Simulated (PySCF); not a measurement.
**C3H9Ge2N: a tour of settings**

Aim: see how C3H9Ge2N (`CC#[C][GeH2][NH][GeH3]`) answers to the choice of functional, basis, grid and SCF options.

Programs: PySCF 2.14.0, with density-fitted response routines of our own. Each step states its level of theory. These are calculated values for one molecule in the gas phase, unless marked as measured. Atoms are numbered from 0 throughout.

## Step 1: The starting structure

15 atoms, charge 0, multiplicity 1; geometry from: GFN2-xTB.

Bonds of the start (Å): C0–C1 1.45, C1–C2 1.21, C2–Ge3 1.90, Ge3–N4 1.83, N4–Ge5 1.81, C0–H6 1.09, C0–H7 1.09, C0–H8 1.09, Ge3–H9 1.50, Ge3–H10 1.50, N4–H11 1.01, Ge5–H12 1.50, Ge5–H13 1.49, Ge5–H14 1.51.

## Step 2: Excited states and response: PBE0/3-21G

Job settings and geometry (Å):

```
{"job": {"kind": "uv", "xc": "PBE0", "basis": "3-21G", "nstates": 6, "ntriplets": 0, "tda": true}, "charge": 0, "multiplicity": 1}
C      3.279831     0.377857     0.290407
C      2.033145     0.045203    -0.362341
C      1.005173    -0.234373    -0.928781
Ge    -0.675110    -0.663130    -1.700979
N     -1.989860    -0.833631    -0.444732
Ge    -2.558274     0.526308     0.611468
H      4.090254    -0.218844    -0.127545
H      3.505603     1.433897     0.144334
H      3.205086     0.175317     1.358641
H     -1.097986     0.445508    -2.614802
H     -0.595720    -1.986464    -2.410706
H     -2.007453    -1.737536     0.005170
H     -3.766859     0.023543     1.339883
H     -2.900313     1.660398    -0.295979
H     -1.531931     0.993936     1.608394
```

With the program's defaults for keys left out, this is: TDA PBE0/3-21G, vertical, gas phase, core orbitals frozen in the response.

Started as:

```bash
$ OMP_NUM_THREADS=1 python probes_run.py task.json out
```

The driver reads the jobs from task.json and runs them one after another.

Standard output:

```text
coarse grid: 57744 points
cycle   1  E = -4306.6129623791  dE = -3.116e+00  |g| = 4.943e-01  |ddm| = 3.755e+00
cycle   2  E = -4306.5286881675  dE =  8.427e-02  |g| = 7.653e-01  |ddm| = 1.364e+00
cycle   3  E = -4306.6700152623  dE = -1.413e-01  |g| = 1.311e-01  |ddm| = 8.681e-01
cycle   4  E = -4306.6740310154  dE = -4.016e-03  |g| = 5.307e-02  |ddm| = 1.932e-01
cycle   5  E = -4306.6746211482  dE = -5.901e-04  |g| = 2.073e-02  |ddm| = 6.659e-02
cycle   6  E = -4306.6747327185  dE = -1.116e-04  |g| = 1.148e-03  |ddm| = 2.261e-02
cycle   7  E = -4306.6747331797  dE = -4.613e-07  |g| = 2.394e-04  |ddm| = 2.564e-03
final grid: 119040 points
cycle   8  E = -4306.6746868402  dE = -3.198e-08  |g| = 2.607e-04  |ddm| = 1.068e-03
cycle   9  E = -4306.6746868005  dE =  3.969e-08  |g| = 4.818e-04  |ddm| = 7.552e-04
cycle  10  E = -4306.6746868579  dE = -5.748e-08  |g| = 7.678e-05  |ddm| = 4.924e-04
cycle  11  E = -4306.6746868595  dE = -1.566e-09  |g| = 9.020e-06  |ddm| = 8.531e-05
cycle  12  E = -4306.6746868595  dE = -2.456e-11  |g| = 3.157e-06  |ddm| = 1.415e-05
converged SCF energy = -4306.6746868595

Static polarisability (au): isotropic 77.604, principal 58.250 72.980 101.581

Singlet excitations
state   eV       nm        f      main configurations
  1   5.7518    215.6   0.03090   H->L 0.96
  2   6.2565    198.2   0.00049   H-1->L 0.85
  3   6.5659    188.8   0.00044   H->L+1 0.77, H-2->L+1 0.17
  4   6.6595    186.2   0.01648   H-2->L 0.58, H-1->L+1 0.36
  5   6.9769    177.7   0.00226   H-2->L+1 0.74, H->L+1 0.20
  6   7.0918    174.8   0.02358   H->L+2 0.94
```

It took 8.2 s on 1 thread of Arm Neoverse V2, shared host; peak memory 0.53 GiB.

Frontier orbitals and where they lie:

| orbital | eV | atoms |
| --- | --- | --- |
| HOMO−3 | -9.15 | H12 26 %, Ge5 23 %, N4 19 % |
| HOMO−2 | -7.63 | C2 45 %, C1 35 %, N4 5 % |
| HOMO−1 | -7.50 | C2 44 %, C1 38 %, H10 4 % |
| HOMO | -6.61 | N4 76 %, H14 9 %, C2 5 % |
| LUMO | 0.45 | Ge3 28 %, C1 21 %, N4 18 % |
| LUMO+1 | 1.16 | C1 34 %, C2 26 %, Ge3 12 % |
| LUMO+2 | 1.81 | Ge5 50 %, N4 14 %, C2 10 % |

With each of the 6 states as a Gaussian band of 0.4 eV half-width at 1/e, the curve within the window shown has maxima at 216 nm (ε 1,300), 179 nm (ε 1,300) L/(mol cm). Beyond the last state computed it falls off for lack of states. The curve at chosen wavelengths:

| nm | ε (L/mol/cm) |
| --- | --- |
| 168 | 599 |
| 171 | 922 |
| 174 | 1184 |
| 177 | 1319 |
| 180 | 1322 |
| 182 | 1266 |
| 185 | 1127 |
| 188 | 950 |
| 191 | 768 |
| 194 | 620 |
| 197 | 545 |
| 200 | 565 |
| 203 | 678 |
| 205 | 791 |
| 208 | 981 |
| 211 | 1148 |
| 214 | 1245 |
| 217 | 1250 |
| 220 | 1164 |
| 223 | 1011 |
| 226 | 823 |
| 228 | 693 |
| 231 | 512 |
| 234 | 358 |
| 237 | 239 |
| 240 | 153 |

Further results of this job:

| property | computed |
| --- | --- |
| dipole moment (D) | 1.88 |
| polarisability (Å³) | 11.50 |
| HOMO–LUMO gap (eV) | 7.06 |
| −ε(HOMO) (eV) | 6.61 |

## Step 3: Spin-spin couplings: PBE0/6-31G

Same as in step 2 but for these lines:

```diff
@@ -1,2 +1,2 @@
-{"job": {"kind": "uv", "xc": "PBE0", "basis": "3-21G", "nstates": 6, "ntriplets": 0, "tda": true}, "charge": 0, "multiplicity": 1}
+{"job": {"kind": "j", "xc": "PBE0", "basis": "6-31G", "scf": {"level_shift": 0.1}}, "charge": 0, "multiplicity": 1}
 C      3.279831     0.377857     0.290407
```

Level: PBE0/6-31G indirect spin-spin coupling, non-relativistic, gas phase.

Standard output:

```text
final grid: 119040 points
cycle   1  E = -4326.8819561742  dE = -5.974e-01  |g| = 4.829e-01  |ddm| = 3.783e+00
cycle   2  E = -4326.8719852465  dE =  9.971e-03  |g| = 5.630e-01  |ddm| = 1.193e+00
cycle   3  E = -4326.9424099143  dE = -7.042e-02  |g| = 6.724e-02  |ddm| = 4.543e-01
cycle   4  E = -4326.9438043396  dE = -1.394e-03  |g| = 2.236e-02  |ddm| = 1.322e-01
cycle   5  E = -4326.9438985746  dE = -9.423e-05  |g| = 1.197e-02  |ddm| = 2.633e-02
cycle   6  E = -4326.9439334905  dE = -3.492e-05  |g| = 1.752e-03  |ddm| = 1.104e-02
cycle   7  E = -4326.9439342957  dE = -8.052e-07  |g| = 4.509e-04  |ddm| = 3.173e-03
cycle   8  E = -4326.9439343427  dE = -4.703e-08  |g| = 1.505e-04  |ddm| = 6.834e-04
cycle   9  E = -4326.9439343482  dE = -5.496e-09  |g| = 2.966e-05  |ddm| = 2.323e-04
cycle  10  E = -4326.9439343488  dE = -5.621e-10  |g| = 8.908e-06  |ddm| = 8.645e-05
level shift removed, Fock matrix diagonalised once more
converged SCF energy = -4326.9439343488

Indirect spin-spin couplings (Hz)
  i      j    bonds     total        FC       PSO       DSO        SD
  0 C    1 C    1     67.133    68.420    -1.488     0.200         -
  0 C    2 C    2      2.845     3.224    -0.284    -0.095         -
  0 C    4 N    4      0.224     0.210     0.004     0.013    -0.003
  0 C    6 H    1    151.965   150.099     1.182     0.684         -
  0 C    7 H    1    152.163   150.297     1.179     0.686         -
  0 C    8 H    1    152.162   150.290     1.182     0.690         -
  0 C    9 H    4     -0.885    -0.708     0.051    -0.228         -
  0 C   10 H    4     -0.916    -0.729     0.052    -0.239         -
  0 C   12 H    6     -0.212    -0.012     0.042    -0.242         -
  1 C    2 C    1    148.677   144.202     4.240     0.235         -
  1 C    4 N    3     -0.753    -0.870     0.072     0.017     0.028
  1 C    6 H    2    -15.072   -14.912    -0.039    -0.121         -
  1 C    7 H    2    -15.126   -14.958    -0.051    -0.116         -
  1 C    8 H    2    -15.063   -14.902    -0.050    -0.112         -
  1 C    9 H    3      6.058     6.221     0.225    -0.388         -
  1 C   10 H    3      5.972     6.156     0.227    -0.411         -
  1 C   11 H    4     -0.447    -0.288     0.006    -0.165         -
  1 C   12 H    5     -0.157     0.155     0.046    -0.357         -
  1 C   14 H    5      0.254     0.130    -0.107     0.231         -
  2 C    4 N    2     -0.082    -0.103     0.061     0.017    -0.058
  2 C    6 H    3      8.593     8.513     0.339    -0.259         -
  2 C    7 H    3      8.731     8.644     0.346    -0.259         -
  2 C    8 H    3      8.761     8.669     0.355    -0.263         -
  2 C    9 H    2     12.199    12.669     0.016    -0.486         -
  2 C   10 H    2     10.932    11.437     0.024    -0.528         -
  2 C   11 H    3     -1.832    -1.700     0.045    -0.177         -
  2 C   12 H    4     -0.421    -0.016     0.080    -0.485         -
  2 C   13 H    4      0.160     0.253     0.024    -0.117         -
  2 C   14 H    4      0.376     0.129    -0.046     0.293         -
  4 N    6 H    5     -0.412    -0.458    -0.011     0.065    -0.009
  4 N    8 H    5     -0.748    -0.772     0.007     0.016     0.001
  4 N    9 H    2     -7.284    -7.419    -0.022     0.144     0.013
  4 N   10 H    2     -4.439    -4.605    -0.007     0.147     0.026
  4 N   11 H    1    -69.225   -65.601    -2.388    -0.873    -0.363
  4 N   12 H    2     -3.965    -4.091    -0.060     0.165     0.020
  4 N   13 H    2     -6.101    -6.203    -0.065     0.158     0.009
  4 N   14 H    2     -0.648    -0.827    -0.101     0.260     0.019
  6 H    7 H    2    -23.094   -21.683     1.245    -2.657         -
  6 H    8 H    2    -23.327   -21.924     1.247    -2.649         -
  6 H    9 H    5     -0.160     0.529     0.201    -0.891         -
  6 H   10 H    5      2.364     2.739     0.084    -0.458         -
  6 H   11 H    6     -0.385    -0.031     0.137    -0.491         -
  6 H   12 H    7     -0.754    -0.018     0.202    -0.939         -
  6 H   13 H    7     -0.495    -0.002     0.182    -0.674         -
  7 H    8 H    2    -23.202   -21.809     1.248    -2.641         -
  7 H    9 H    5      2.854     3.180     0.072    -0.398         -
  7 H   10 H    5      1.024     1.869     0.246    -1.091         -
  7 H   11 H    6     -0.552    -0.039     0.193    -0.706         -
  7 H   12 H    7     -0.746     0.027     0.163    -0.936         -
  7 H   13 H    7     -0.164    -0.002     0.028    -0.191         -
  7 H   14 H    7      0.448     0.008    -0.068     0.509         -
  8 H    9 H    5      0.216     1.029     0.237    -1.050         -
  8 H   10 H    5     -0.519     0.182     0.193    -0.893         -
  8 H   11 H    6     -0.201    -0.104     0.001    -0.098         -
  8 H   12 H    7     -0.563     0.049     0.090    -0.702         -
  8 H   13 H    7     -0.422     0.001     0.084    -0.507         -
  8 H   14 H    7      0.677    -0.064    -0.200     0.941         -
  9 H   10 H    2      4.051     8.342     0.564    -4.855         -
  9 H   11 H    3      5.724     9.152     0.770    -4.199         -
  9 H   12 H    4     -2.078    -0.184     0.333    -2.227         -
  9 H   13 H    4      1.699    -0.190    -0.385     2.274         -
  9 H   14 H    4     -0.882     0.205     0.177    -1.264         -
 10 H   11 H    3      2.069     1.748    -0.134     0.456         -
 10 H   12 H    4      0.671     2.250     0.336    -1.915         -
 10 H   13 H    4     -2.115    -0.125     0.365    -2.356         -
 10 H   14 H    4     -2.062    -0.003     0.386    -2.445         -
 11 H   12 H    3      1.924     1.760    -0.057     0.221         -
 11 H   13 H    3      6.560    10.117     0.794    -4.352         -
 11 H   14 H    3     -3.252    -1.763     0.318    -1.807         -
 12 H   13 H    2     -2.112     2.244     0.553    -4.909         -
 12 H   14 H    2      9.106    13.060     0.506    -4.461         -
 13 H   14 H    2      8.255    12.047     0.473    -4.265         -
```

It took 21 s on 1 thread of Arm Neoverse V2, shared host; peak memory 0.75 GiB.

This basis has no tight s functions, so the Fermi-contact terms are rough.

A choice of the couplings up to four bonds, sorted by the number of bonds, with means over like pairs; isotopes 13C, 1H, 15N:

| pair | bonds | J (Hz) | Fermi contact (Hz) | dihedral (°) |
| --- | --- | --- | --- | --- |
| C0–H6 | 1 | 152.1 | 150.2 | – |
| C1–C2 | 1 | 148.7 | 144.2 | – |
| N4–H11 | 1 | -69.2 | -65.6 | – |
| C0–C1 | 1 | 67.1 | 68.4 | – |
| H6–H7 | 2 | -23.2 | -21.8 | – |
| C1–H6 | 2 | -15.1 | -14.9 | – |
| C2–H9 | 2 | 11.6 | 12.1 | – |
| N4–H9 | 2 | -5.9 | -6.0 | – |
| H12–H13 | 2 | 5.1 | 9.1 | – |
| H9–H10 | 2 | 4.1 | 8.3 | – |
| N4–H12 | 2 | -3.6 | -3.7 | – |
| C0–C2 | 2 | 2.8 | 3.2 | – |
| C2–H6 | 3 | 8.7 | 8.6 | – |
| C1–H9 | 3 | 6.0 | 6.2 | – |
| H9–H11 | 3 | 3.9 | 5.4 | – |
| C2–H11 | 3 | -1.8 | -1.7 | -82 |
| H11–H12 | 3 | 1.7 | 3.4 | – |

The spin-dipole term was solved for some atoms only; pairs without it lack that part.

The response was solved for the nuclei of C, H, N alone, so couplings that need other nuclei can be missing.

Quadrupole couplings from the field gradients of the same density:

| atom | isotope | eQq/h (MHz) | η |
| --- | --- | --- | --- |
| Ge3 | 73Ge | 39.8 | 0.90 |
| Ge5 | 73Ge | -39.7 | 0.10 |
| N4 | 14N | -4.172 | 0.11 |

## Step 4: NMR shieldings: B97-D/def2-SVPD

Same as in step 3 but for these lines:

```diff
@@ -1,2 +1,2 @@
-{"job": {"kind": "j", "xc": "PBE0", "basis": "6-31G", "scf": {"level_shift": 0.1}}, "charge": 0, "multiplicity": 1}
+{"job": {"kind": "nmr", "xc": "B97-D", "basis": "def2-SVPD", "pop": false, "scf": {"aux": "def2-universal-jkfit"}}, "charge": 0, "multiplicity": 1}
 C      3.279831     0.377857     0.290407
```

Level: GIAO B97-D/def2-SVPD NMR shielding, non-relativistic, gas phase.

Standard output:

```text
final grid: 119040 points
cycle   1  E = -4329.6086014699  dE = -7.010e-01  |g| = 7.672e-01  |ddm| = 7.789e+00
cycle   2  E = -4329.2788732154  dE =  3.297e-01  |g| = 1.395e+00  |ddm| = 4.987e+00
cycle   3  E = -4329.7166661916  dE = -4.378e-01  |g| = 2.891e-01  |ddm| = 3.864e+00
cycle   4  E = -4329.7372732139  dE = -2.061e-02  |g| = 7.417e-02  |ddm| = 5.868e-01
cycle   5  E = -4329.7373694339  dE = -9.622e-05  |g| = 7.253e-02  |ddm| = 2.348e-01
cycle   6  E = -4329.7386849970  dE = -1.316e-03  |g| = 1.387e-02  |ddm| = 1.397e-01
cycle   7  E = -4329.7387381209  dE = -5.312e-05  |g| = 3.358e-03  |ddm| = 4.205e-02
cycle   8  E = -4329.7387409192  dE = -2.798e-06  |g| = 5.550e-04  |ddm| = 7.837e-03
cycle   9  E = -4329.7387409978  dE = -7.856e-08  |g| = 1.292e-04  |ddm| = 1.791e-03
cycle  10  E = -4329.7387410029  dE = -5.109e-09  |g| = 3.648e-05  |ddm| = 4.530e-04
cycle  11  E = -4329.7387410033  dE = -3.974e-10  |g| = 1.120e-05  |ddm| = 9.131e-05
converged SCF energy = -4329.7387410033

GIAO shielding tensors (ppm)
atom      isotropic    diamagn.    paramagn.     s11        s22        s33       span
  0 C      185.824     273.179     -87.355    178.654    178.851    199.968     21.314
  1 C       96.524     243.439    -146.915     11.160     16.634    261.778    250.618
  2 C      117.736     271.675    -153.939     36.445     46.775    269.989    233.544
  3 Ge    1566.883    2760.886   -1194.003   1469.983   1526.698   1703.968    233.985
  4 N      260.776     287.115     -26.339    245.552    254.943    281.833     36.282
  5 Ge    1567.138    2761.065   -1193.927   1466.362   1507.854   1727.198    260.836
  6 H       29.856      22.602       7.254     24.942     28.158     36.469     11.527
  7 H       29.842      28.637       1.206     24.994     28.343     36.189     11.195
  8 H       29.844      34.487      -4.643     24.921     28.650     35.960     11.039
  9 H       27.034      32.078      -5.044     20.378     22.716     38.008     17.630
 10 H       26.729      30.682      -3.954     19.582     22.168     38.436     18.854
 11 H       32.664      31.935       0.729     22.804     30.400     44.789     21.984
 12 H       27.175      28.734      -1.559     20.219     22.417     38.888     18.669
 13 H       27.506      31.136      -3.630     20.947     23.392     38.179     17.232
 14 H       26.881      34.262      -7.381     19.528     23.129     37.985     18.457
```

It took 38 s on 1 thread of Arm Neoverse V2, shared host; peak memory 0.77 GiB.

The references, computed at this level on geometries of the same kind, shield at (ppm): 1H TMS 32.02, 13C TMS 189.6, 15N NH3 265.2. Their shielding less the atom's gives the shift. The references are single molecules in the gas phase, so shifts against H2O, NH3, PH3, H3PO4 or CFCl3 are not on the usual liquid scales and can be off by tens of ppm. Atoms listed in one row are averaged.

| atoms | environment | σ (ppm) | δ (ppm) |
| --- | --- | --- | --- |
| C1 | alkyne carbon | 96.5 | 93.1 |
| C2 | alkyne carbon | 117.7 | 71.9 |
| C0 | propargylic methyl carbon | 185.8 | 3.8 |
| H9, H10 | hydrogen on a germanium bonded to C, N | 26.88 | 5.13 |
| H12, H13, H14 | hydrogen on a germanium bonded to N | 27.19 | 4.83 |
| H6, H7, H8 | hydrogen on a propargylic methyl carbon | 29.85 | 2.17 |
| H11 | hydrogen on a nitrogen bonded to 2 Ge | 32.66 | -0.65 |
| Ge3 | germanium bonded to C, N, 2 H | 1567 | – |
| Ge5 | germanium bonded to N, 3 H | 1567 | – |
| N4 | nitrogen bonded to 2 Ge, H | 260.8 | 4.4 |

[end of part 1 of 2]
